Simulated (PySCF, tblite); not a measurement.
# C2H2BrF3: NMR shieldings, spin-spin couplings, relativistic core levels, part 2 of 2

tblite 0.8.0 and PySCF 2.14.0. Atoms count from 0. The steps go on from the part before.

### 8 NMR shieldings: PBE0/pcJ-1 Br:dyall-v2z, non-relativistic

The job: settings as JSON, then the geometry in Å.

```
{"job": {"kind": "hnmr", "xc": "PBE0", "basis": {"default": "pcJ-1", "Br": "dyall-v2z"}, "rel": "nr"}, "charge": 0, "multiplicity": 1}
F      0.053991    -1.777186    -0.214846
C      0.540396    -0.543887    -0.029224
F      1.226127    -0.543236     1.109594
F      1.385645    -0.285543    -1.022593
C     -0.616557     0.429954    -0.000316
Br    -0.053255     2.242549     0.301540
H     -1.138828     0.387293    -0.963585
H     -1.302229     0.142363     0.805599
```

With the program's defaults for keys left out, this is: PBE0/pcJ-1 Br:dyall-v2z GIAO NMR shielding, non-relativistic, Gaussian nuclei, gas phase.

Output:

```text
non-relativistic SCF
coarse grid: 38536 points
cycle   1  E = -2950.3076914887  dE = -2.052e+01  |g| = 2.363e+00  |ddm| = 2.477e+00
cycle   2  E = -2950.1918793041  dE =  1.158e-01  |g| = 1.531e+00  |ddm| = 1.009e+00
cycle   3  E = -2950.3826675915  dE = -1.908e-01  |g| = 7.051e-01  |ddm| = 9.011e-01
cycle   4  E = -2950.4526613489  dE = -6.999e-02  |g| = 1.432e-01  |ddm| = 3.517e-01
cycle   5  E = -2950.4544544857  dE = -1.793e-03  |g| = 2.383e-02  |ddm| = 7.184e-02
cycle   6  E = -2950.4545273996  dE = -7.291e-05  |g| = 8.774e-03  |ddm| = 2.519e-02
cycle   7  E = -2950.4545468133  dE = -1.941e-05  |g| = 1.037e-03  |ddm| = 8.444e-03
cycle   8  E = -2950.4545469543  dE = -1.410e-07  |g| = 3.269e-04  |ddm| = 8.396e-04
final grid: 81048 points
cycle   9  E = -2950.4546585906  dE = -2.232e-08  |g| = 4.373e-04  |ddm| = 8.324e-04
cycle  10  E = -2950.4546585709  dE =  1.964e-08  |g| = 5.938e-04  |ddm| = 5.186e-04
cycle  11  E = -2950.4546586156  dE = -4.471e-08  |g| = 4.194e-05  |ddm| = 2.851e-04
cycle  12  E = -2950.4546586159  dE = -3.001e-10  |g| = 9.217e-06  |ddm| = 3.894e-05
converged SCF energy = -2950.4546586159
check of the scalar solution
cycle   1  E = -2950.4546586159  dE = -2.950e+03  |FDS-SDF| = 9.217e-06
cycle   2  E = -2950.4546586160  dE = -1.546e-11  |FDS-SDF| = 9.554e-06
converged, E = -2950.4546586160

Field gradients (au) and densities at the nuclei (bohr^-3)
atom        Vxx        Vyy        Vzz        centre      nuclear mean
  0 F     -1.3843    -1.4414     2.8258        444.863        444.837
  1 C      0.1910     0.2076    -0.3986        125.211        125.208
  2 F     -1.3709    -1.4824     2.8533        444.860        444.833
  3 F     -1.3695    -1.4836     2.8531        444.859        444.833
  4 C     -0.1030    -0.2500     0.3530        125.233        125.230
  5 Br    -4.0547    -4.3783     8.4330      29275.661      29251.833
  6 H     -0.1303    -0.1460     0.2763          0.469          0.469
  7 H     -0.1304    -0.1460     0.2764          0.469          0.469

Core orbital energies (eV)
atom   shell        mean    spread
  5 Br 1s       -13148.695   0.000
  5 Br 2s        -1704.193   0.000
  5 Br 3s         -239.014   0.000
  5 Br 4s          -22.133   0.000
  5 Br 2p        -1534.651   0.117
  5 Br 3p         -179.246   0.397
  5 Br 3d          -72.768   0.427

Shielding tensors (ppm)
atom      isotropic    diamagn.    paramagn.     s11        s22        s33       span
  0 F       257.60      472.95     -215.35     173.15     257.99     341.67     168.52
  1 C        53.61      238.27     -184.65      51.93      53.10      55.81       3.89
  2 F       263.57      472.50     -208.93     184.70     264.77     341.24     156.54
  3 F       263.34      472.52     -209.18     184.24     263.60     342.18     157.94
  4 C       144.53      248.13     -103.60     119.74     148.31     165.54      45.80
  5 Br     2380.14     3121.00     -740.86    1971.67    2122.88    3045.85    1074.18
  6 H        28.05       28.10       -0.05      21.45      27.51      35.18      13.73
  7 H        28.06       28.10       -0.05      21.40      27.56      35.21      13.80
```

It took 64 s on 1 thread of Arm Neoverse N1, shared host; peak memory 1.1 GiB.

### 9 Spin-spin couplings: PBE0/pcJ-1 Br:dyall-v2z, non-relativistic

Settings changed since step 8:

```diff
@@ -1,2 +1,2 @@
-{"job": {"kind": "hnmr", "xc": "PBE0", "basis": {"default": "pcJ-1", "Br": "dyall-v2z"}, "rel": "nr"}, "charge": 0, "multiplicity": 1}
+{"job": {"kind": "hj", "xc": "PBE0", "basis": {"default": "pcJ-1", "Br": "dyall-v2z"}, "rel": "nr", "atoms": [5]}, "charge": 0, "multiplicity": 1}
 F      0.053991    -1.777186    -0.214846
```

Level: PBE0/pcJ-1 Br:dyall-v2z indirect spin-spin coupling, non-relativistic, Gaussian nuclei, gas phase.

Output:

```text
non-relativistic SCF
coarse grid: 38536 points
cycle   1  E = -2950.3076914887  dE = -2.052e+01  |g| = 2.363e+00  |ddm| = 2.477e+00
cycle   2  E = -2950.1918793041  dE =  1.158e-01  |g| = 1.531e+00  |ddm| = 1.009e+00
cycle   3  E = -2950.3826675915  dE = -1.908e-01  |g| = 7.051e-01  |ddm| = 9.011e-01
cycle   4  E = -2950.4526613489  dE = -6.999e-02  |g| = 1.432e-01  |ddm| = 3.517e-01
cycle   5  E = -2950.4544544857  dE = -1.793e-03  |g| = 2.383e-02  |ddm| = 7.184e-02
cycle   6  E = -2950.4545273996  dE = -7.291e-05  |g| = 8.774e-03  |ddm| = 2.519e-02
cycle   7  E = -2950.4545468133  dE = -1.941e-05  |g| = 1.037e-03  |ddm| = 8.444e-03
cycle   8  E = -2950.4545469543  dE = -1.410e-07  |g| = 3.269e-04  |ddm| = 8.396e-04
final grid: 81048 points
cycle   9  E = -2950.4546585906  dE = -2.232e-08  |g| = 4.373e-04  |ddm| = 8.324e-04
cycle  10  E = -2950.4546585709  dE =  1.964e-08  |g| = 5.938e-04  |ddm| = 5.186e-04
cycle  11  E = -2950.4546586156  dE = -4.471e-08  |g| = 4.194e-05  |ddm| = 2.851e-04
cycle  12  E = -2950.4546586159  dE = -3.001e-10  |g| = 9.217e-06  |ddm| = 3.894e-05
converged SCF energy = -2950.4546586159
two-component SCF
cycle   1  E = -2950.4546586160  dE = -2.950e+03  |FDS-SDF| = 9.217e-06
cycle   2  E = -2950.4546586159  dE =  3.729e-11  |FDS-SDF| = 9.554e-06
converged, E = -2950.4546586159

Indirect spin-spin couplings
  i        j     bonds      J/Hz   K/1e19 T2/J   anisotropy/Hz
  5  79Br   0  19F    3      -35.80      -12.60       102.2
  5  79Br   1  13C    2        0.62        0.82        40.4
  5  79Br   2  19F    3       -6.20       -2.18        51.1
  5  79Br   3  19F    3       -6.18       -2.17        44.0
  5  79Br   4  13C    1      -98.76     -130.03       123.8
  5  79Br   6   1H    2       21.11        6.99       -35.6
  5  79Br   7   1H    2       21.08        6.98       -35.6
```

Wall time 1.9 min (1 thread of Arm Neoverse N1, shared host); peak memory 0.84 GiB.

### 10 NMR shieldings: PBE0/pcJ-1 Br:dyall-v2z, spin-free

Settings changed since step 9:

```diff
@@ -1,2 +1,2 @@
-{"job": {"kind": "hj", "xc": "PBE0", "basis": {"default": "pcJ-1", "Br": "dyall-v2z"}, "rel": "nr", "atoms": [5]}, "charge": 0, "multiplicity": 1}
+{"job": {"kind": "hnmr", "xc": "PBE0", "basis": {"default": "pcJ-1", "Br": "dyall-v2z"}, "rel": "sf"}, "charge": 0, "multiplicity": 1}
 F      0.053991    -1.777186    -0.214846
```

Level: PBE0/pcJ-1 Br:dyall-v2z GIAO NMR shielding, spin-free X2C, Gaussian nuclei, gas phase.

Output:

```text
spin-free SCF
coarse grid: 38536 points
cycle   1  E = -2982.7682636098  dE =  7.939e-01  |g| = 8.981e-01  |ddm| = 2.405e+00
cycle   2  E = -2982.6302059585  dE =  1.381e-01  |g| = 1.329e+00  |ddm| = 1.053e+00
cycle   3  E = -2982.8939370777  dE = -2.637e-01  |g| = 6.608e-02  |ddm| = 6.399e-01
cycle   4  E = -2982.8942554900  dE = -3.184e-04  |g| = 4.548e-02  |ddm| = 6.151e-02
cycle   5  E = -2982.8946475235  dE = -3.920e-04  |g| = 8.635e-03  |ddm| = 3.557e-02
cycle   6  E = -2982.8946652616  dE = -1.774e-05  |g| = 1.530e-03  |ddm| = 9.753e-03
cycle   7  E = -2982.8946656258  dE = -3.642e-07  |g| = 5.089e-04  |ddm| = 1.420e-03
final grid: 81048 points
cycle   8  E = -2982.8949292634  dE = -7.718e-08  |g| = 8.057e-04  |ddm| = 8.465e-04
cycle   9  E = -2982.8949292284  dE =  3.503e-08  |g| = 7.654e-04  |ddm| = 7.222e-04
cycle  10  E = -2982.8949293096  dE = -8.127e-08  |g| = 1.845e-04  |ddm| = 4.839e-04
cycle  11  E = -2982.8949293142  dE = -4.551e-09  |g| = 6.436e-05  |ddm| = 1.147e-04
converged SCF energy = -2982.8949293142
check of the scalar solution
cycle   1  E = -2982.8949293142  dE = -2.983e+03  |FDS-SDF| = 6.436e-05
cycle   2  E = -2982.8949293141  dE =  4.275e-11  |FDS-SDF| = 6.861e-05
converged, E = -2982.8949293141

Field gradients (au) and densities at the nuclei (bohr^-3)
atom        Vxx        Vyy        Vzz        centre      nuclear mean
  0 F     -1.3877    -1.4439     2.8315        449.616        449.597
  1 C      0.1912     0.2077    -0.3989        125.785        125.782
  2 F     -1.3736    -1.4861     2.8597        449.612        449.593
  3 F     -1.3722    -1.4872     2.8594        449.611        449.592
  4 C     -0.1027    -0.2501     0.3527        125.807        125.805
  5 Br    -4.3291    -4.6710     9.0001      40814.039      40754.285
  6 H     -0.1304    -0.1459     0.2763          0.469          0.469
  7 H     -0.1305    -0.1460     0.2764          0.469          0.469
without picture change
  5 Br                           9.3080                     66241.536

Core orbital energies (eV)
atom   shell        mean    spread
  5 Br 1s       -13365.213   0.000
  5 Br 2s        -1754.397   0.000
  5 Br 3s         -247.381   0.000
  5 Br 4s          -22.763   0.000
  5 Br 2p        -1546.154   0.118
  5 Br 3p         -181.001   0.400
  5 Br 3d          -71.090   0.436

Shielding tensors (ppm)
atom      isotropic    diamagn.    paramagn.     s11        s22        s33       span
  0 F       256.97      473.11     -216.14     172.29     256.98     341.64     169.36
  1 C        53.38      238.34     -184.96      51.64      52.95      55.54       3.90
  2 F       263.12      472.65     -209.53     183.85     264.23     341.27     157.42
  3 F       262.88      472.67     -209.79     183.38     263.04     342.21     158.82
  4 C       143.32      248.28     -104.95     118.24     147.15     164.58      46.34
  5 Br     2378.35     3134.93     -756.58    1939.29    2103.30    3092.47    1153.18
  6 H        28.04       28.12       -0.09      21.51      27.52      35.08      13.58
  7 H        28.04       28.13       -0.09      21.46      27.57      35.11      13.65
```

Run time: 67 s. Hardware: 1 thread of Arm Neoverse N1, shared host; peak memory 1.1 GiB.

### 11 Spin-spin couplings: PBE0/pcJ-1 Br:dyall-v2z, spin-free

Settings changed since step 10:

```diff
@@ -1,2 +1,2 @@
-{"job": {"kind": "hnmr", "xc": "PBE0", "basis": {"default": "pcJ-1", "Br": "dyall-v2z"}, "rel": "sf"}, "charge": 0, "multiplicity": 1}
+{"job": {"kind": "hj", "xc": "PBE0", "basis": {"default": "pcJ-1", "Br": "dyall-v2z"}, "rel": "sf", "atoms": [5]}, "charge": 0, "multiplicity": 1}
 F      0.053991    -1.777186    -0.214846
```

Method: PBE0/pcJ-1 Br:dyall-v2z indirect spin-spin coupling, X2C without spin-orbit coupling, Gaussian nuclei, gas phase.

Output:

```text
spin-free SCF
coarse grid: 38536 points
cycle   1  E = -2982.7682636098  dE =  7.939e-01  |g| = 8.981e-01  |ddm| = 2.405e+00
cycle   2  E = -2982.6302059585  dE =  1.381e-01  |g| = 1.329e+00  |ddm| = 1.053e+00
cycle   3  E = -2982.8939370777  dE = -2.637e-01  |g| = 6.608e-02  |ddm| = 6.399e-01
cycle   4  E = -2982.8942554900  dE = -3.184e-04  |g| = 4.548e-02  |ddm| = 6.151e-02
cycle   5  E = -2982.8946475235  dE = -3.920e-04  |g| = 8.635e-03  |ddm| = 3.557e-02
cycle   6  E = -2982.8946652616  dE = -1.774e-05  |g| = 1.530e-03  |ddm| = 9.753e-03
cycle   7  E = -2982.8946656258  dE = -3.642e-07  |g| = 5.089e-04  |ddm| = 1.420e-03
final grid: 81048 points
cycle   8  E = -2982.8949292634  dE = -7.718e-08  |g| = 8.057e-04  |ddm| = 8.465e-04
cycle   9  E = -2982.8949292284  dE =  3.503e-08  |g| = 7.654e-04  |ddm| = 7.222e-04
cycle  10  E = -2982.8949293096  dE = -8.127e-08  |g| = 1.845e-04  |ddm| = 4.839e-04
cycle  11  E = -2982.8949293142  dE = -4.551e-09  |g| = 6.436e-05  |ddm| = 1.147e-04
converged SCF energy = -2982.8949293142
two-component SCF
cycle   1  E = -2982.8949293143  dE = -2.983e+03  |FDS-SDF| = 6.436e-05
cycle   2  E = -2982.8949293143  dE =  5.457e-11  |FDS-SDF| = 6.861e-05
converged, E = -2982.8949293143

Indirect spin-spin couplings
  i        j     bonds      J/Hz   K/1e19 T2/J   anisotropy/Hz
  5  79Br   0  19F    3      -41.95      -14.76       103.7
  5  79Br   1  13C    2        0.47        0.62        42.8
  5  79Br   2  19F    3       -7.12       -2.50        54.5
  5  79Br   3  19F    3       -6.94       -2.44        46.9
  5  79Br   4  13C    1     -118.57     -156.12       125.1
  5  79Br   6   1H    2       24.14        7.99       -37.1
  5  79Br   7   1H    2       24.10        7.98       -37.2
```

It took 2.4 min on 1 thread of Arm Neoverse N1, shared host; peak memory 0.9 GiB.

### 12 Shieldings side by side

| run | Br5 | C4 | F0 | F3 | F2 | C1 | H6 | time |
| --- | --- | --- | --- | --- | --- | --- | --- | --- |
| step 5, PBE0/pcJ-1 Br:dyall-v2z, spin–orbit | 2698.7 | 157.6 | 262.9 | 267.7 | 267.8 | 57.4 | 28.0 | 3.6 min |
| step 8, PBE0/pcJ-1 Br:dyall-v2z, non-relativistic | 2380.1 | 144.5 | 257.6 | 263.3 | 263.6 | 53.6 | 28.1 | 64 s |
| step 10, PBE0/pcJ-1 Br:dyall-v2z, spin-free | 2378.4 | 143.3 | 257.0 | 262.9 | 263.1 | 53.4 | 28.0 | 67 s |

### 13 Results

The summary covers parts 1 to 2.

```
                                                                     quantity                                                            value
                                    strongest single infrared mode (GFN2-xTB)                                            1049 cm⁻¹, 277 km/mol
                                                 zero-point energy (GFN2-xTB)                                                    25.3 kcal/mol
                                                                  point group                                                               Cs
                                         rotational constants (main isotopes)                                             5.35, 1.16, 1.15 GHz
energy from spin-orbit coupling (step 5, PBE0/pcJ-1 Br:dyall-v2z, spin–orbit)                                                       -0.0781 Eh
                     shieldings (step 5, PBE0/pcJ-1 Br:dyall-v2z, spin–orbit)  F0 262.9, C1 57.4, F2 267.8, F3 267.7, C4 157.6, Br5 2698.7 ppm
                                        surface potential, least and greatest                                               -0.52 V and 1.55 V
energy from spin-orbit coupling (step 6, PBE0/pcJ-1 Br:dyall-v2z, spin–orbit)                                                       -0.0781 Eh
       largest reduced coupling (step 6, PBE0/pcJ-1 Br:dyall-v2z, spin–orbit)                        Br5–C4: J = -104.6 Hz, K = -138·10¹⁹ T²/J
       Br5 3d5/2 binding energy (step 7, PBE0/pcJ-1 Br:dyall-v2z, spin–orbit)                                           76.5 eV, 3d3/2 77.6 eV
energy from spin-orbit coupling (step 7, PBE0/pcJ-1 Br:dyall-v2z, spin–orbit)                                                       -0.0781 Eh
               shieldings (step 8, PBE0/pcJ-1 Br:dyall-v2z, non-relativistic)  F0 257.6, C1 53.6, F2 263.6, F3 263.3, C4 144.5, Br5 2380.1 ppm
 largest reduced coupling (step 9, PBE0/pcJ-1 Br:dyall-v2z, non-relativistic)                         Br5–C4: J = -98.8 Hz, K = -130·10¹⁹ T²/J
                     shieldings (step 10, PBE0/pcJ-1 Br:dyall-v2z, spin-free)  F0 257.0, C1 53.4, F2 263.1, F3 262.9, C4 143.3, Br5 2378.4 ppm
       largest reduced coupling (step 11, PBE0/pcJ-1 Br:dyall-v2z, spin-free)                        Br5–C4: J = -118.6 Hz, K = -156·10¹⁹ T²/J
```

**Reading.** All 18 modes are real, so the xTB geometry is a minimum. The strongest single mode, at 1049 cm⁻¹, moves mainly C1. GFN2-xTB is a fitted tight-binding method: band positions and strengths are rough. Its intensities can rank the bands wrongly. The optimisation took 6 steps and gained 0.016 eV; among the close pairs (by a distance rule), C4–Br5 changed most, from 1.933 to 1.922 Å (PBE0/def2-SVP). No frequency check was run at this level, so the end point may be a saddle. In step 5, Br5 has the widest tensor, 965 ppm. By nearest atom (PBE0/dyall-v2z+pcJ-1), the HOMO sits on Br5 89 % and the LUMO on Br5 50 %; C4 29 %. Br5 moves most between the runs, by 320 ppm; the labels say what changes from run to run.
